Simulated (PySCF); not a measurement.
# CuH4O4−: ligand-field states

Wanted: ligand-field states for CuH4O4−.

Programs: PySCF 2.14.0, with routines of our own; each step states its level. All values are computed. Atoms count from 0.

## 1. The system as given

9 atoms, charge -1, states of the metal's open shell are computed; geometry from: model geometry, bond lengths from ionic radii.

## 2. Ligand-field states: state-averaged CASSCF in water

Job settings and geometry (Å):

```
{"job": {"kind": "lf", "basis": {"metal": "x2c-TZVPall", "ligand": "x2c-SVPall"}, "nevpt": true, "solvent": "water"}, "charge": -1, "metal": "Cu", "open_shell": "d8"}
Cu     0.000000     0.000000     0.000000
O      1.010363     1.010363     1.010363
H      0.756447     1.887817     1.322132
O     -1.010363    -1.010363     1.010363
H     -0.756447    -1.887817     1.322132
O     -1.010363     1.010363    -1.010363
H     -1.887817     0.756447    -1.322132
O      1.010363    -1.010363    -1.010363
H      1.887817    -0.756447    -1.322132
```

With the program's defaults for keys left out, this is: state-averaged CASSCF of the metal d shell, SC-NEVPT2 on the averaged canonical orbitals, state-interaction spin-orbit coupling.

Launch:

```
OMP_NUM_THREADS=1 python lf_run.py task.json out
```

One launch serves the whole session: the jobs run in the order shown.

Output:

```text
basis functions 124, electrons 66, active (8e, 5o)
stage 1: DIIS on the effective Fock matrix, level shift 0.30
cycle   1  E = -1951.5262450365  dE = -1.952e+03  max|g| = 2.556e+00
cycle   2  E = -1953.6822085052  dE = -2.156e+00  max|g| = 2.094e+00
cycle   3  E = -1954.4789775055  dE = -7.968e-01  max|g| = 1.325e+00
cycle   4  E = -1954.2605773970  dE =  2.184e-01  max|g| = 4.438e-01
cycle   5  E = -1954.1004300359  dE =  1.601e-01  max|g| = 6.694e-01
cycle   6  E = -1953.9374015870  dE =  1.630e-01  max|g| = 9.956e-01
cycle   7  E = -1953.9177921470  dE =  1.961e-02  max|g| = 1.083e+00
cycle   8  E = -1954.1835080275  dE = -2.657e-01  max|g| = 7.428e-01
cycle   9  E = -1954.2873449349  dE = -1.038e-01  max|g| = 6.056e-01
cycle  10  E = -1954.4532541409  dE = -1.659e-01  max|g| = 3.981e-01
cycle  11  E = -1954.5732198042  dE = -1.200e-01  max|g| = 2.208e-01
cycle  12  E = -1954.5694761836  dE =  3.744e-03  max|g| = 2.597e-01
cycle  13  E = -1954.6659564144  dE = -9.648e-02  max|g| = 1.378e-01
cycle  14  E = -1954.7383752596  dE = -7.242e-02  max|g| = 1.067e-01
cycle  15  E = -1954.8221741350  dE = -8.380e-02  max|g| = 1.531e-01
stage 2: quasi-Newton rotations from the point of smallest gradient
cycle  17  E = -1954.7947873094  dE = -5.641e-02  max|g| = 2.749e-01
cycle  18  E = -1954.8674047548  dE = -7.262e-02  max|g| = 1.046e-01
cycle  20  E = -1954.8769271056  dE = -9.522e-03  max|g| = 1.078e-01
cycle  21  E = -1954.8871236028  dE = -1.020e-02  max|g| = 1.974e-02
cycle  22  E = -1954.8876590144  dE = -5.354e-04  max|g| = 6.055e-03
cycle  23  E = -1954.8877116133  dE = -5.260e-05  max|g| = 1.355e-03
cycle  24  E = -1954.8877143801  dE = -2.767e-06  max|g| = 3.965e-04
cycle  25  E = -1954.8877148055  dE = -4.254e-07  max|g| = 8.737e-05
cycle  26  E = -1954.8877148650  dE = -5.949e-08  max|g| = 2.945e-05
cycle  27  E = -1954.8877148687  dE = -3.749e-09  max|g| = 1.003e-05
cycle  28  E = -1954.8877148690  dE = -2.970e-10  max|g| = 3.022e-06
converged average energy = -1954.8877148690

 mult deg   label        CASSCF/cm-1   NEVPT2/cm-1
   3   2   3E                  0.0           0.0
   3   1   3A               1129.8        2731.6
   3   1   3B               4704.2        7102.2
   1   1   1A              15828.1       12616.5
   3   2   3E               7860.0       14275.1
   1   2   1E              16831.9       14607.7
   1   1   1B              17228.6       16270.5
   1   1   1B              17559.5       16713.8
   3   1   3B              14506.7       24611.3
   3   2   3E              23632.4       25156.7
   1   1   1B              26212.9       25395.1
   3   1   3A              24303.4       27058.1
   1   2   1E              28079.5       29493.2
   1   1   1A              29744.1       29756.7
   1   1   1A              30921.4       34389.9
   1   2   1E              30845.5       34789.3
   1   1   1A              35818.6       42248.9
   1   1   1B              35671.5       42854.8
   1   1   1A              67114.1       63448.5

spin-orbit levels / cm-1
      0.00  x1  3E 0.95 3A 0.05
    203.77  x1  3E 1.00
    511.11  x2  3E 0.95 3A 0.04
    948.24  x1  3E 0.97
   1135.54  x1  3E 1.00
   3479.53  x1  3A 0.94 3E 0.05
   3509.19  x2  3A 0.95 3E 0.04
   7803.23  x2  3B 0.98
   7980.44  x1  3B 0.97
  13273.18  x1  1A 0.95 3E 0.04
  14501.42  x2  3E 0.63 1E 0.36
  14679.74  x1  3E 0.81 1B 0.16
  14786.50  x1  3E 1.00
  14930.11  x1  3E 0.94 1A 0.04
  15289.20  x1  3E 0.99
  15827.19  x2  1E 0.62 3E 0.36
  17237.91  x1  1B 0.52 1B 0.39 3E 0.06
  17499.32  x1  1B 0.57 1B 0.30 3E 0.11
  25087.20  x1  3B 0.63 1B 0.28 3E 0.07
  25367.07  x2  3B 0.97
  25634.26  x1  3E 0.88 3B 0.11
  25659.83  x1  3E 0.98
  25865.17  x2  3E 0.95 3A 0.03
  26073.72  x1  3E 0.93 3A 0.06
  26255.42  x1  3E 1.00
  26574.92  x1  1B 0.71 3B 0.24 3E 0.04
  27872.75  x2  3A 0.96 3E 0.03
  27893.65  x1  3A 0.92 3E 0.06
  30354.15  x2  1E 0.98
  30558.44  x1  1A 0.98
```

Run time: 7.4 s. Hardware: 1 thread of Arm Neoverse V1, shared host; peak memory 0.32 GiB.

Key values:

| quantity | value |
| --- | --- |
| spin-orbit constant ζ | 793 cm⁻¹ |

Powder susceptibility:

| T (K) | χT (cm³ K/mol) | μ(eff) |
| --- | --- | --- |
| 2 | 0.021 | 0.41 |
| 5 | 0.052 | 0.65 |
| 10 | 0.105 | 0.92 |
| 20 | 0.210 | 1.29 |
| 30 | 0.315 | 1.59 |
| 50 | 0.522 | 2.04 |
| 75 | 0.763 | 2.47 |
| 100 | 0.967 | 2.78 |
| 150 | 1.261 | 3.17 |
| 200 | 1.440 | 3.39 |
| 250 | 1.549 | 3.52 |
| 300 | 1.617 | 3.60 |

The fields below are evaluated on a grid from the run's orbitals.

The spin density lies nearest to Cu0 86 %.

## 3. Ligand-field states: state-averaged CASSCF (bond length × 0.92) in water

Job settings and geometry (Å):

```
{"job": {"kind": "lf", "basis": {"metal": "x2c-TZVPall", "ligand": "x2c-SVPall"}, "nevpt": true, "solvent": "water", "reuse": true}, "charge": -1, "metal": "Cu", "open_shell": "d8"}
Cu     0.000000     0.000000     0.000000
O      0.929534     0.929534     0.929534
H      0.675617     1.806988     1.241303
O     -0.929534    -0.929534     0.929534
H     -0.675617    -1.806988     1.241303
O     -0.929534     0.929534    -0.929534
H     -1.806988     0.675617    -1.241303
O      0.929534    -0.929534    -0.929534
H      1.806988    -0.675617    -1.241303
```

Level: state-averaged CASSCF of the metal d shell, SC-NEVPT2 on the averaged canonical orbitals, state-interaction spin-orbit coupling.

Output:

```text
basis functions 124, electrons 66, active (8e, 5o)
start from the orbitals of the previous structure
stage 1: DIIS on the effective Fock matrix, level shift 0.30
cycle   1  E = -1950.9219356017  dE = -1.951e+03  max|g| = 8.982e+00
cycle   2  E = -1954.1799743544  dE = -3.258e+00  max|g| = 6.859e-01
cycle   3  E = -1954.5143190134  dE = -3.343e-01  max|g| = 8.384e-01
cycle   4  E = -1954.7211492698  dE = -2.068e-01  max|g| = 1.209e-01
cycle   5  E = -1954.7447000746  dE = -2.355e-02  max|g| = 1.694e-01
cycle   6  E = -1954.7516044208  dE = -6.904e-03  max|g| = 1.125e-01
cycle   7  E = -1954.6817210792  dE =  6.988e-02  max|g| = 1.696e-01
cycle   8  E = -1954.5170725047  dE =  1.646e-01  max|g| = 3.795e-01
cycle   9  E = -1954.2813050409  dE =  2.358e-01  max|g| = 6.705e-01
cycle  10  E = -1954.1040544524  dE =  1.773e-01  max|g| = 8.557e-01
cycle  11  E = -1954.0223341970  dE =  8.172e-02  max|g| = 9.195e-01
cycle  12  E = -1953.9702354794  dE =  5.210e-02  max|g| = 9.589e-01
cycle  13  E = -1953.9352431039  dE =  3.499e-02  max|g| = 9.753e-01
cycle  14  E = -1953.9093211208  dE =  2.592e-02  max|g| = 9.818e-01
cycle  15  E = -1953.8700459773  dE =  3.928e-02  max|g| = 1.009e+00
stage 2: quasi-Newton rotations from the point of smallest gradient
cycle  18  E = -1954.7598126431  dE = -8.208e-03  max|g| = 4.339e-02
cycle  19  E = -1954.7630563939  dE = -3.244e-03  max|g| = 6.836e-03
cycle  20  E = -1954.7633216117  dE = -2.652e-04  max|g| = 2.220e-03
cycle  21  E = -1954.7633440939  dE = -2.248e-05  max|g| = 6.232e-04
cycle  22  E = -1954.7633455001  dE = -1.406e-06  max|g| = 2.695e-04
cycle  23  E = -1954.7633456635  dE = -1.634e-07  max|g| = 7.371e-05
cycle  24  E = -1954.7633456824  dE = -1.885e-08  max|g| = 1.732e-05
cycle  25  E = -1954.7633456835  dE = -1.180e-09  max|g| = 3.672e-06
converged average energy = -1954.7633456835

 mult deg   label        CASSCF/cm-1   NEVPT2/cm-1
   3   2   3E                  0.0           0.0
   3   1   3A               1740.9        3381.7
   3   1   3B               7017.0        9428.3
   1   1   1A              14214.9       10875.6
   1   2   1E              16217.9       13460.5
   1   1   1B              16696.8       16025.7
   1   1   1B              17516.4       16144.1
   3   2   3E              11652.6       18093.1
   1   1   1B              26979.6       26203.4
   3   2   3E              25661.8       27628.3
   1   1   1A              30290.9       28924.7
   3   1   3A              26564.4       29819.7
   1   2   1E              29807.3       31213.8
   3   1   3B              21415.6       31685.3
   1   1   1A              33168.9       37018.8
   1   2   1E              33422.7       38121.0
   1   1   1A              40930.1       46945.3
   1   1   1B              41259.1       48838.9
   1   1   1A              69688.2       68338.4

spin-orbit levels / cm-1
      0.00  x1  3E 0.97 3A 0.03
    155.21  x1  3E 1.00
    477.29  x2  3E 0.97
    888.40  x1  3E 0.98
   1012.86  x1  3E 1.00
   4011.31  x1  3A 0.96
   4035.82  x2  3A 0.97
   9963.52  x2  3B 0.96 1E 0.03
  10159.02  x1  3B 0.99
  11517.12  x1  1A 0.99
  14108.85  x2  1E 0.95
  16274.85  x1  1B 0.79 3E 0.15 1B 0.06
  16609.43  x1  1B 0.92 1B 0.06
  18539.58  x1  3E 1.00
  18597.32  x1  3E 0.99
  18797.34  x2  3E 0.98
  18961.91  x1  3E 1.00
  19326.21  x1  3E 0.84 1B 0.14
  26705.95  x1  1B 0.93 3E 0.05
  28033.46  x1  3E 0.99
  28080.99  x1  3E 0.94 1B 0.05
  28226.23  x2  3E 0.97
  28344.33  x1  3E 0.90 1A 0.07
  28581.41  x1  3E 1.00
  29544.96  x1  1A 0.82 3A 0.14 3E 0.04
  30495.87  x2  3A 0.95
  30685.33  x1  3A 0.83 1A 0.11 3E 0.06
  31532.37  x2  1E 0.67 3B 0.31
  32508.18  x1  3B 0.98
  32745.70  x2  3B 0.68 1E 0.31
```

Run time: 5.2 s. Hardware: 1 thread of Arm Neoverse V1, shared host; peak memory 0.33 GiB.

Warnings kept with the result: strongly covalent, metal-shell active space is small for this complex.

From this job:

| quantity | value |
| --- | --- |
| spin-orbit constant ζ | 762 cm⁻¹ |

Powder susceptibility:

| T (K) | χT (cm³ K/mol) | μ(eff) |
| --- | --- | --- |
| 2 | 0.024 | 0.43 |
| 20 | 0.235 | 1.37 |
| 100 | 0.991 | 2.81 |
| 300 | 1.474 | 3.43 |

## 4. Ligand-field states: state-averaged CASSCF (bond length × 0.96) in water

Job settings and geometry (Å):

```
{"job": {"kind": "lf", "basis": {"metal": "x2c-TZVPall", "ligand": "x2c-SVPall"}, "nevpt": true, "solvent": "water", "reuse": true}, "charge": -1, "metal": "Cu", "open_shell": "d8"}
Cu     0.000000     0.000000     0.000000
O      0.969948     0.969948     0.969949
H      0.716032     1.847403     1.281718
O     -0.969948    -0.969948     0.969949
H     -0.716032    -1.847403     1.281718
O     -0.969948     0.969948    -0.969949
H     -1.847403     0.716032    -1.281718
O      0.969948    -0.969948    -0.969949
H      1.847403    -0.716032    -1.281718
```

Level: state-averaged CASSCF of the metal d shell, SC-NEVPT2 on the averaged canonical orbitals, state-interaction spin-orbit coupling.

Output:

```text
basis functions 124, electrons 66, active (8e, 5o)
start from the orbitals of the previous structure
stage 1: DIIS on the effective Fock matrix, level shift 0.30
cycle   1  E = -1953.6144746965  dE = -1.954e+03  max|g| = 5.783e+00
cycle   2  E = -1954.8012159972  dE = -1.187e+00  max|g| = 3.517e-01
cycle   3  E = -1954.7543393844  dE =  4.688e-02  max|g| = 1.436e-01
cycle   4  E = -1954.7957322939  dE = -4.139e-02  max|g| = 1.202e-01
cycle   5  E = -1954.8042653517  dE = -8.533e-03  max|g| = 6.377e-02
cycle   6  E = -1954.8201866315  dE = -1.592e-02  max|g| = 4.952e-02
cycle   7  E = -1954.8129837539  dE =  7.203e-03  max|g| = 6.046e-02
cycle   8  E = -1954.7998871113  dE =  1.310e-02  max|g| = 8.524e-02
cycle   9  E = -1954.7544756928  dE =  4.541e-02  max|g| = 1.186e-01
cycle  10  E = -1954.6365733490  dE =  1.179e-01  max|g| = 2.272e-01
cycle  11  E = -1954.4627448441  dE =  1.738e-01  max|g| = 4.972e-01
cycle  12  E = -1954.3345318780  dE =  1.282e-01  max|g| = 6.594e-01
cycle  13  E = -1954.2495998021  dE =  8.493e-02  max|g| = 7.503e-01
cycle  14  E = -1954.1925593911  dE =  5.704e-02  max|g| = 7.998e-01
cycle  15  E = -1954.1415324535  dE =  5.103e-02  max|g| = 8.362e-01
stage 2: quasi-Newton rotations from the point of smallest gradient
cycle  17  E = -1954.8422791634  dE = -2.209e-02  max|g| = 1.471e-02
cycle  18  E = -1954.8439799948  dE = -1.701e-03  max|g| = 8.709e-03
cycle  19  E = -1954.8441022126  dE = -1.222e-04  max|g| = 5.999e-03
cycle  20  E = -1954.8441148810  dE = -1.267e-05  max|g| = 3.483e-03
cycle  21  E = -1954.8441300841  dE = -1.520e-05  max|g| = 2.991e-04
cycle  22  E = -1954.8441301917  dE = -1.077e-07  max|g| = 1.068e-04
cycle  23  E = -1954.8441302102  dE = -1.852e-08  max|g| = 3.774e-05
cycle  24  E = -1954.8441302124  dE = -2.125e-09  max|g| = 8.562e-06
converged average energy = -1954.8441302124

 mult deg   label        CASSCF/cm-1   NEVPT2/cm-1
   3   2   3E                  0.0           0.0
   3   1   3A               1400.3        3024.0
   3   1   3B               5704.4        8096.3
   1   1   1A              15134.8       11834.8
   1   2   1E              16582.8       14091.3
   3   2   3E               9527.1       15964.7
   1   1   1B              17436.8       16223.0
   1   1   1B              17128.1       16415.2
   1   1   1B              26498.7       25696.8
   3   2   3E              24487.4       26192.3
   3   1   3B              17525.5       27701.8
   3   1   3A              25271.7       28248.7
   1   1   1A              30056.8       29453.7
   1   2   1E              28806.8       30240.7
   1   1   1A              31894.8       35537.8
   1   2   1E              31937.5       36227.5
   1   1   1A              38037.6       44331.3
   1   1   1B              38071.3       45459.3
   1   1   1A              68094.0       65452.5

spin-orbit levels / cm-1
      0.00  x1  3E 0.96 3A 0.04
    180.93  x1  3E 1.00
    498.25  x2  3E 0.96 3A 0.03
    925.66  x1  3E 0.98
   1081.88  x1  3E 1.00
   3718.95  x1  3A 0.95 3E 0.04
   3744.83  x2  3A 0.96 3E 0.03
   8729.46  x2  3B 0.98
   8905.39  x1  3B 0.98
  12506.45  x1  1A 0.98
  14622.19  x2  1E 0.89 3E 0.09
  15770.51  x1  3E 0.51 1B 0.40 1B 0.08
  16444.78  x1  3E 1.00
  16527.83  x1  3E 0.98
  16834.46  x2  3E 0.90 1E 0.09
  16859.91  x1  3E 0.68 1B 0.24 1B 0.07
  17044.15  x1  1B 0.51 3E 0.32 1B 0.15
  17916.89  x1  3E 0.47 1B 0.36 1B 0.15
  26081.58  x1  1B 0.73 3E 0.21 3B 0.06
  26645.58  x1  3E 0.98
  26762.01  x1  3E 0.79 1B 0.19
  26847.51  x2  3E 0.96
  27045.85  x1  3E 0.94 3A 0.05
  27226.88  x1  3E 1.00
  28326.28  x2  3B 0.93 1E 0.05
  28709.99  x1  3B 0.92 1B 0.07
  28963.65  x1  3A 0.89 1A 0.07 3E 0.04
  29006.88  x2  3A 0.96
  30279.28  x1  1A 0.92 3A 0.06
  31118.61  x2  1E 0.94 3B 0.05
```

Run time: 5 s. Hardware: 1 thread of Arm Neoverse V1, shared host; peak memory 0.34 GiB.

From this job:

| quantity | value |
| --- | --- |
| spin-orbit constant ζ | 780 cm⁻¹ |

Powder susceptibility:

| T (K) | χT (cm³ K/mol) | μ(eff) |
| --- | --- | --- |
| 2 | 0.022 | 0.42 |
| 20 | 0.220 | 1.32 |
| 100 | 0.978 | 2.80 |
| 300 | 1.550 | 3.52 |

[end of part 1 of 2]
